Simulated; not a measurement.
# ZnCdPb4: one candidate structure, part 2 of 2

Where does ZnCdPb4 go from the start given, MgInCu4 type (F-43m, No. 216)?

DFT PBE, scalar-relativistic, plane waves, PAW.

## Step 4: Relaxing cell and atoms


Input file input.yaml:

```yaml
crystal:
  lattice:
    - [0.0, 4.6015608476, 4.6015608476]
    - [4.6015608476, 0.0, 4.6015608476]
    - [4.6015608476, 4.6015608476, 0.0]
  atoms:
    - { symbol: Zn, position: [0.0, 0.0, 0.0] }
    - { symbol: Cd, position: [0.25, 0.25, 0.25] }
    - { symbol: Pb, position: [0.1243953753, 0.6252015416, 0.6252015416] }
    - { symbol: Pb, position: [0.6252015416, 0.6252015416, 0.6252015416] }
    - { symbol: Pb, position: [0.6252015416, 0.1243953753, 0.6252015416] }
    - { symbol: Pb, position: [0.6252015416, 0.6252015416, 0.1243953753] }
basis:
  ecutwfc: 420
kpoints:
  mp_grid: { grid: [8, 8, 8] }
hamiltonian:
  xc: pbe
scf:
  occupations: { method: gaussian, width: 0.1 }
output:
  forces: true
  stress: true
  eigenvalues: true
relax:
  adjacent_minimum: "off"
  f_tol: 0.01
  max_steps: 80
  cell: { stress_tol: 0.05 }
```

Started as:

```sh
dft run input.yaml --threads 1 --pin off --max-ram 2560MiB --backend cpu --events-out ev --progress --plain --runs-dir out
```

Log:

```text
Warning: RAYON_NUM_THREADS=1 ignored (pool sized by the plan → 1); use --threads N
Engine: dft, aarch64-unknown-linux-gnu
Pseudopotentials: kind: paw
Pseudopotential: Zn, paw, valence charge 12, recommended cutoff 420 eV (normal), Zn.paw
Pseudopotential: Cd, paw, valence charge 20, recommended cutoff 420 eV (normal), Cd.paw
Pseudopotential: Pb, paw, valence charge 14, recommended cutoff 420 eV (normal), Pb.paw
Functional definition: PBE
  parameter kappa = 0.804
  parameter beta = 0.06672455060314922
  exchange = pbe_x(kappa = kappa, mu = beta*pi^2/3)
  correlation = pbe_c(beta = beta)
Crystal: 6 atoms, lattice volume = 194.870 Å³
Basis set: ecut = 420 eV, 3839 PW (Γ), exchange–correlation on 90×90×90 points (8 copies of the dense FFT grid, shifted against one another)
Bands: 53, of which v1, the nominal top of the filled ones, is band 44 counted from 1 (43 counted from 0)
Symmetry: 24 space group operations
Space group: F-43m (ITA 216), of the structure as read, at distance tolerance 5.8e-5 Å
k-points: 29 of 512 (time reversal used)
Non-local potential: Zn, projectors of the file, l = 0: 2, l = 1: 2, l = 2: 3, l = 3: 1
Non-local potential: Cd, projectors of the file, l = 0: 3, l = 1: 2, l = 2: 2, l = 3: 1
Non-local potential: Pb, projectors of the file, l = 0: 2, l = 1: 2, l = 2: 2, l = 3: 2
PAW form: soft (Blöchl's): semilocal exchange-correlation on the pseudo side does not see the compensation charge
PAW one-centre angular grid: Zn, 590 points (default); XC on 64 Gauss nodes
PAW one-centre angular grid: Cd, 590 points (default); XC on 64 Gauss nodes
PAW one-centre angular grid: Pb, 590 points (default); XC on 64 Gauss nodes
Initial density: superposition of atomic densities (neutral atoms: chi_scale 0, normalization atom), corrected by the library's trained network
Initial wavefunctions: pseudopotential atomic-orbital guess
Functional: x = pbe(κ = 0.804, μ = 0.2195149727645171), c = pbe(β = 0.06672455060314922)
SCF iter   1: F=—  HF=-59197.323589 eV  |F-HF|=—  |Δ(HF+E_count)|=         —  Δρ=2.16e-3  dr2=4.56e-2  ethr=1.77e-3  ⟨swp⟩=8.5  Hψ=6538  notcnv=0  defer=2
preconditioner: auto → Kerker (q_TF=auto, 2.390 Å⁻¹)  [metal: Δε(μ)=0.065 eV  Ē_g=14.025 eV  σ=0.100 eV  W_gap=0.35  n_scr=58 (ndim 8)  ℏωp=23.8 eV  f_vac=0.000  D(μ)=2.30/eV (n_scr^D=14)]
SCF iter   2: F=—  HF=-59197.319547 eV  |F-HF|=—  |Δ(HF+E_count)|=   4.04e-3  Δρ=1.55e-3  dr2=2.54e-2  ethr=5.18e-5  ⟨swp⟩=1.5  Hψ=1784  notcnv=0  defer=6
SCF iter   3: F=—  HF=-59197.312587 eV  |F-HF|=—  |Δ(HF+E_count)|=   6.96e-3  Δρ=4.40e-4  dr2=1.45e-3  ethr=2.89e-5  ⟨swp⟩=2.0  Hψ=1664  notcnv=0  defer=6
SCF iter   4: F=—  HF=-59197.312454 eV  |F-HF|=—  |Δ(HF+E_count)|=   1.32e-4  Δρ=3.73e-4  dr2=2.05e-4  ethr=1.65e-6  ⟨swp⟩=2.0  Hψ=1923  notcnv=0  defer=6
SCF iter   5: F=—  HF=-59197.312344 eV  |F-HF|=—  |Δ(HF+E_count)|=   1.10e-4  Δρ=9.14e-5  dr2=3.55e-5  ethr=2.33e-7  ⟨swp⟩=2.0  Hψ=1766  notcnv=0  defer=6
SCF iter   6: F=—  HF=-59197.312413 eV  |F-HF|=—  |Δ(HF+E_count)|=   6.82e-5  Δρ=4.27e-5  dr2=5.16e-6  ethr=4.03e-8  ⟨swp⟩=2.0  Hψ=2072  notcnv=0  defer=6
SCF iter   7: F=—  HF=-59197.312415 eV  |F-HF|=—  |Δ(HF+E_count)|=   2.34e-6  Δρ=1.27e-5  dr2=3.26e-7  ethr=5.87e-9  ⟨swp⟩=2.5  Hψ=2294  notcnv=0  defer=6
SCF iter   8: F=-59197.312415 eV  HF=-59197.312415 eV  |F-HF|=1.46e-10  |Δ(HF+E_count)|=   6.53e-8  Δρ=4.99e-6  dr2=4.58e-8  ethr=1.14e-10  ⟨swp⟩=10.2  Hψ=6559  notcnv=0
SCF 1 converged in 8 iterations: F = -59197.312415 eV  dr2 = 4.58e-8
relax step   1: F+E_penalty+E_count = -59197.31241504 eV  Δ(F+E_penalty+E_count) = +0.000e0 eV  max|allowed force component| = 2.100e-2 eV/Å  Δτ_max = 0.0000 Å  P = -0.095 GPa  Ω = 194.870 Å³  (8 SCF iters, dr2 threshold 1.00e-7 eV, accepted)
Crystal: 6 atoms, lattice volume = 194.375 Å³
Initial density: handed on by an earlier stage of this run
Initial wavefunctions: those handed on with the density
iter 1 solved again at ethr=1.40e-7 eV; its pass at ethr=3.10e-3 eV (dr2=1.23e-4 eV) is discarded
SCF iter   1: F=—  HF=-59197.312654 eV  |F-HF|=—  |Δ(HF+E_count)|=         —  Δρ=1.72e-4  dr2=8.87e-5  ethr=1.40e-7  ⟨swp⟩=3.0  Hψ=7154  notcnv=0
preconditioner: auto → Kerker (q_TF=auto, 2.391 Å⁻¹)  [metal: Δε(μ)=0.050 eV  Ē_g=14.052 eV  σ=0.100 eV  W_gap=0.28  n_scr=58 (ndim 8)  ℏωp=23.8 eV  f_vac=0.000  D(μ)=2.45/eV (n_scr^D=14)]
SCF iter   2: F=—  HF=-59197.312665 eV  |F-HF|=—  |Δ(HF+E_count)|=   1.09e-5  Δρ=9.70e-5  dr2=2.63e-5  ethr=1.01e-7  ⟨swp⟩=1.4  Hψ=2030  notcnv=0
SCF iter   3: F=—  HF=-59197.312724 eV  |F-HF|=—  |Δ(HF+E_count)|=   5.87e-5  Δρ=3.45e-5  dr2=1.78e-6  ethr=2.99e-8  ⟨swp⟩=2.0  Hψ=2705  notcnv=0
SCF iter   4: F=—  HF=-59197.312723 eV  |F-HF|=—  |Δ(HF+E_count)|=   9.20e-7  Δρ=1.10e-5  dr2=2.29e-7  ethr=2.02e-9  ⟨swp⟩=2.0  Hψ=1873  notcnv=0
SCF iter   5: F=—  HF=-59197.312723 eV  |F-HF|=—  |Δ(HF+E_count)|=   3.39e-8  Δρ=3.64e-6  dr2=4.30e-8  ethr=2.61e-10  ⟨swp⟩=2.0  Hψ=1872  notcnv=0
SCF iter   6: F=-59197.312723 eV  HF=-59197.312723 eV  |F-HF|=2.08e-9  |Δ(HF+E_count)|=   5.89e-9  Δρ=1.21e-6  dr2=5.05e-9  ethr=3.13e-11  ⟨swp⟩=4.9  Hψ=5251  notcnv=0
SCF 2 converged in 6 iterations: F = -59197.312723 eV  dr2 = 5.05e-9
relax step   2: F+E_penalty+E_count = -59197.31272291 eV  Δ(F+E_penalty+E_count) = -3.079e-4 eV  max|allowed force component| = 1.807e-2 eV/Å  Δτ_max = 0.0048 Å  P = -0.015 GPa  Ω = 194.375 Å³  energy of the carried Pulay correction = +8.558e-5 eV  (6 SCF iters, dr2 threshold 2.76e-8 eV, accepted)
Crystal: 6 atoms, lattice volume = 194.273 Å³
iter 1 solved again at ethr=2.22e-8 eV; its pass at ethr=3.10e-3 eV (dr2=1.95e-5 eV) is discarded
SCF iter   1: F=—  HF=-59197.312885 eV  |F-HF|=—  |Δ(HF+E_count)|=         —  Δρ=7.78e-5  dr2=1.75e-5  ethr=2.22e-8  ⟨swp⟩=3.0  Hψ=6847  notcnv=0
preconditioner: auto → Kerker (q_TF=auto, 2.391 Å⁻¹)  [metal: Δε(μ)=0.049 eV  Ē_g=14.054 eV  σ=0.100 eV  W_gap=0.27  n_scr=58 (ndim 8)  ℏωp=23.8 eV  f_vac=0.000  D(μ)=2.45/eV (n_scr^D=14)]
SCF iter   2: F=—  HF=-59197.312886 eV  |F-HF|=—  |Δ(HF+E_count)|=   1.10e-6  Δρ=4.40e-5  dr2=5.13e-6  ethr=1.99e-8  ⟨swp⟩=1.0  Hψ=1537  notcnv=0
SCF iter   3: F=—  HF=-59197.312885 eV  |F-HF|=—  |Δ(HF+E_count)|=   9.37e-7  Δρ=5.16e-6  dr2=7.65e-8  ethr=5.84e-9  ⟨swp⟩=2.0  Hψ=2705  notcnv=0
SCF iter   4: F=-59197.312885 eV  HF=-59197.312885 eV  |F-HF|=7.63e-9  |Δ(HF+E_count)|=  5.31e-10  Δρ=2.41e-6  dr2=1.14e-8  ethr=2.32e-11  ⟨swp⟩=7.1  Hψ=6610  notcnv=0
SCF 3 converged in 4 iterations: F = -59197.312885 eV  dr2 = 1.14e-8
relax step   3: F+E_penalty+E_count = -59197.31288497 eV  Δ(F+E_penalty+E_count) = -1.621e-4 eV  max|allowed force component| = 2.170e-5 eV/Å  Δτ_max = 0.0022 Å  P = -0.000 GPa  Ω = 194.273 Å³  energy of the carried Pulay correction = +1.033e-4 eV  (4 SCF iters, dr2 threshold 2.04e-8 eV, accepted)
Initial wavefunctions: pseudopotential atomic-orbital guess (no wavefunctions were taken with the density)
iter 1 solved again at ethr=4.81e-8 eV; its pass at ethr=3.10e-3 eV (dr2=4.24e-5 eV) is discarded
SCF iter   1: F=—  HF=-59197.312694 eV  |F-HF|=—  |Δ(HF+E_count)|=         —  Δρ=5.27e-6  dr2=2.05e-8  ethr=4.81e-8  ⟨swp⟩=3.8  Hψ=11013  notcnv=0
preconditioner: auto → Kerker (q_TF=auto, 2.391 Å⁻¹)  [metal: Δε(μ)=0.048 eV  Ē_g=14.054 eV  σ=0.100 eV  W_gap=0.27  n_scr=58 (ndim 8)  ℏωp=23.8 eV  f_vac=0.000  D(μ)=2.45/eV (n_scr^D=14)]
SCF iter   2: F=—  HF=-59197.312784 eV  |F-HF|=—  |Δ(HF+E_count)|=   9.02e-5  Δρ=3.27e-6  dr2=1.11e-8  ethr=2.33e-11  ⟨swp⟩=3.0  Hψ=3175  notcnv=0
SCF iter   3: F=—  HF=-59197.312784 eV  |F-HF|=—  |Δ(HF+E_count)|=   1.43e-9  Δρ=1.15e-6  dr2=1.99e-9  ethr=1.26e-11  ⟨swp⟩=2.0  Hψ=1906  notcnv=0
SCF iter   4: F=—  HF=-59197.312784 eV  |F-HF|=—  |Δ(HF+E_count)|=   1.19e-9  Δρ=3.45e-7  dr2=6.33e-10  ethr=2.26e-12  ⟨swp⟩=2.0  Hψ=1884  notcnv=0
SCF iter   5: F=—  HF=-59197.312784 eV  |F-HF|=—  |Δ(HF+E_count)|=  1.46e-11  Δρ=1.86e-7  dr2=1.40e-10  ethr=1.00e-12  ⟨swp⟩=2.0  Hψ=1696  notcnv=0
SCF iter   6: F=-59197.312784 eV  HF=-59197.312784 eV  |F-HF|=2.91e-11  |Δ(HF+E_count)|=  3.64e-11  Δρ=4.77e-8  dr2=8.85e-12  ethr=1.00e-12  ⟨swp⟩=6.3  Hψ=5808  notcnv=0
SCF 4 converged in 6 iterations: F = -59197.312784 eV  dr2 = 8.85e-12
relax step   4: F+E_penalty+E_count = -59197.31278394 eV  Δ(F+E_penalty+E_count) = +1.010e-4 eV  max|allowed force component| = 2.066e-5 eV/Å  Δτ_max = 0.0000 Å  P = -0.000 GPa  Ω = 194.273 Å³  stress off target by 1.25e-4 GPa  SCF on the basis re-selected at this cell (its energy is not comparable with the rows above)  (6 SCF iters)
basis re-selected at this cell: Δ(F+E_penalty+E_count) = +1.010e-4 eV, ΔP = +0.000 GPa vs the last step (what re-selecting the basis moved, of the pressure what is left beyond the Pulay correction that the steps carried, after the strain that the cell walked since its last selection, with what the two solves' SCF thresholds leave and, on support functions, any second-order correction that the steps lacked; it is no measure of the basis error at this ecutwfc). This SCF's stress stands 1.25e-4 GPa from its target on what of the cell is left free (relax.cell.stress_tol is 5.00e-2 GPa) and its largest allowed force component is 2.07e-5 eV/Å (relax.f_tol is 1.00e-2 eV/Å): within both
SCF converged after 6 iterations
Free energy (F): -59197.312784 eV
Harris-Foulkes:  -59197.312784 eV  (|F-HF|=2.91e-11)
Internal energy: -59197.300525 eV  (E = F + TS)
E sigma→0 (E₀):  -59197.306654 eV
Entropy (-TS):   -0.012259 eV (-2.043 meV/atom)
Fermi energy:    8.475500 eV
--- Per-component energies (eV) ---
  E_band       = -751.993566
  E_kinetic    = 1788.384411
  E_local      = -10130.622830  (includes V_loc(G=0)·N_el)
  E_nonlocal   = 2044.082661
  E_hartree    = 4310.645022
  E_xc         = -1192.811399
  E_vxc        = -797.612657  (∫ρ·V_xc dr)
  E_paw        = -47533.860548  (= ΣΔE_a)
  E_vpaw       = -2277.514951  (= ΣTr[D̂ρ^β])
  E_aug_tail   = -0.000149  (compensation charges beyond the density's cutoff)
  E_ewald      = -8483.117693
  E_smearing   = -0.012259  (= −TS)
  E_closure    = -0.000000  (closes the sum)
  Σ components = -59197.312784   (vs F -59197.312784, Δ=0.00e0)
--- Forces (eV/Å), atoms counted from 1 ---
  atom   1  Zn    -0.00000000    -0.00000000    -0.00000000
  atom   2  Cd     0.00000000     0.00000000     0.00000000
  atom   3  Pb     0.00002066    -0.00002066    -0.00002066
  atom   4  Pb     0.00002066     0.00002066     0.00002066
  atom   5  Pb    -0.00002066     0.00002066    -0.00002066
  atom   6  Pb    -0.00002066    -0.00002066     0.00002066
  max |Σ_I F_I| component: 1.79e-17 eV/Å
--- Stress (GPa, compression-positive) ---
       -0.000125      -0.000000      -0.000000
       -0.000000      -0.000125       0.000000
       -0.000000       0.000000      -0.000125
  P = ⅓ Tr σ = -0.0001 GPa (-0.001 kbar)
--- Band table (eV; the first three rows and the last of 29) ---
  k-point 0: bands = ["-93.8136", "-54.8704", "-54.8704", "-54.8704", "-8.9014", "-8.7420", "-8.7420", "-8.7420", "-8.7309", "-8.7309", "-8.5199", "-8.5199", "-8.5199", "-8.3805", "-8.3805", "-8.3805", "-8.3624", "-8.3624", "-8.3093", "-8.3093", "-8.3093", "-8.1662", "-8.1662", "-8.1662", "-2.5338", "0.3021", "0.3021", "0.3021", "0.3157", "0.3157", "1.5851", "1.5851", "1.5851", "2.0699", "2.0699", "2.1039", "2.1039", "2.1039", "4.0249", "5.7552", "6.1002", "6.1002", "6.1002", "7.7182", "7.9008", "7.9008", "10.0681", "10.0681", "10.0681", "13.5901", "13.5901", "13.5901", "13.8470"]
  k-point 1: bands = ["-93.8136", "-54.8704", "-54.8704", "-54.8704", "-8.8867", "-8.7370", "-8.7355", "-8.7355", "-8.7165", "-8.7165", "-8.5197", "-8.5153", "-8.5153", "-8.3845", "-8.3845", "-8.3806", "-8.3651", "-8.3651", "-8.3278", "-8.3108", "-8.3108", "-8.1856", "-8.1856", "-8.1662", "-2.4703", "0.2934", "0.2985", "0.2985", "0.3170", "0.3170", "1.2163", "1.5560", "1.5560", "2.0693", "2.0693", "2.0925", "2.1083", "2.1083", "4.3996", "5.3624", "6.2116", "6.2116", "6.7333", "7.5736", "7.7987", "7.7987", "10.4057", "10.4057", "10.4882", "12.9226", "13.0955", "13.0955", "13.7504"]
  k-point 2: bands = ["-93.8136", "-54.8704", "-54.8704", "-54.8704", "-8.8516", "-8.7302", "-8.7302", "-8.7176", "-8.6634", "-8.6634", "-8.5190", "-8.5019", "-8.5019", "-8.3999", "-8.3999", "-8.3808", "-8.3795", "-8.3690", "-8.3690", "-8.3186", "-8.3186", "-8.2356", "-8.2356", "-8.1662", "-2.2883", "0.2126", "0.2886", "0.2886", "0.3210", "0.3210", "0.5810", "1.4906", "1.4906", "2.0709", "2.0709", "2.0871", "2.1154", "2.1154", "4.6104", "5.6050", "6.4086", "6.4086", "6.9695", "7.8039", "7.8039", "8.1049", "11.1724", "11.1724", "11.2458", "11.8625", "11.8625", "11.9468", "13.9644"]
  k-point 28: bands = ["-93.8136", "-54.8704", "-54.8704", "-54.8704", "-8.6855", "-8.6853", "-8.6767", "-8.6758", "-8.5362", "-8.5351", "-8.5184", "-8.5181", "-8.4611", "-8.4608", "-8.4494", "-8.4489", "-8.4160", "-8.4152", "-8.3767", "-8.3765", "-8.3224", "-8.3222", "-8.2941", "-8.2940", "-1.2164", "-1.2146", "0.2909", "0.3252", "0.3310", "0.3645", "0.3647", "1.0342", "1.0784", "2.0726", "2.0785", "2.0862", "2.0871", "2.0879", "5.2791", "5.3503", "6.6574", "6.6869", "9.0963", "9.1236", "9.3790", "9.3801", "9.5787", "9.9801", "11.5147", "11.5462", "12.3998", "12.4147", "13.2491"]
--- Relaxed structure (3 steps of the walk, 3 accepted, 1 SCFs on fresh bases) ---
  F+E_penalty+E_count = -59197.31278394 eV   max|allowed force component| = 2.066e-5 eV/Å   (the final SCF, on the basis selected at the relaxed cell)
  cell:  # Å, volume = 194.2730 Å³
    - [4.74489226964057e-34, 4.596855147887038, 4.596855147887038]
    - [4.596855147887038, 7.292566991656232e-34, 4.596855147887038]
    - [4.596855147887038, 4.596855147887038, 1.2738249595293733e-33]
  atoms:
    - { symbol: Zn, position: [-3.926936596820381e-20, -7.853875778580138e-21, 3.9269359505855277e-20] }
    - { symbol: Cd, position: [0.24999999999999994, 0.24999999999999994, 0.24999999999999994] }
    - { symbol: Pb, position: [0.12488358990467063, 0.6250388033651098, 0.6250388033651098] }
    - { symbol: Pb, position: [0.6250388033651098, 0.6250388033651098, 0.6250388033651098] }
    - { symbol: Pb, position: [0.6250388033651098, 0.12488358990467063, 0.6250388033651098] }
    - { symbol: Pb, position: [0.6250388033651098, 0.6250388033651098, 0.12488358990467063] }
```

It took 2 min on 1 thread of Arm Neoverse V1, shared host; peak memory 0.58 GiB.

Relaxation path:

| step | energy from step 1 (eV/cell) | largest force component (eV/Å) | pressure (GPa) | volume (Å³) |
| --- | --- | --- | --- | --- |
| 1 | 0.0000 | 0.0210 | -0.09 | 194.87 |
| 2 | -0.0003 | 0.0181 | -0.02 | 194.38 |
| 3 | -0.0005 | 0.0000 | 0.00 | 194.27 |
| 4 | -0.0004 | 0.0000 | 0.00 | 194.27 |

Step 1 is the start. Step 4 repeats the geometry before it on a plane-wave basis chosen anew for that cell, so its energy need not be comparable with the rows above.

Lengths and angles in the start's conventional setting:

|  | before | after | change |
| --- | --- | --- | --- |
| a (Å) | 9.203 | 9.194 | -0.1 % |
| b (Å) | 9.203 | 9.194 | -0.1 % |
| c (Å) | 9.203 | 9.194 | -0.1 % |
| volume (Å³/atom) | 32.48 | 32.38 | -0.3 % |
| shortest distance (Å) | 3.249 | 3.249 | 0.0 % |
| space group (0.01 Å) | F-43m | F-43m | same |

The run keeps the 24 symmetry operations of the start, so it could not have lowered the symmetry.

## Step 5: Results

This closing draws on all 2 parts. Changes of volume or cell count from the first structure of part 1.

Formation energies count from the elements, computed with the same settings in runs not shown here.

| quantity | value |
| --- | --- |
| cell (conventional) | a = 9.194 Å, b = 9.194 Å, c = 9.194 Å, α = 90.00°, β = 90.00°, γ = 90.00° |
| space group | F-43m (No. 216) |
| volume | 32.38 Å³/atom |
| gap on the mesh | none (metal) |
| formation energy from the elements | +0.304 eV/atom |

What this shows: The space group stayed F-43m, and from the first guess the volume went from 25.39 to 32.38 Å³/atom. The formation energy of +0.30 eV/atom is positive, so the elements lie lower than this structure; another structure of the compound can lie lower. The runs treat Pb without spin-orbit coupling.
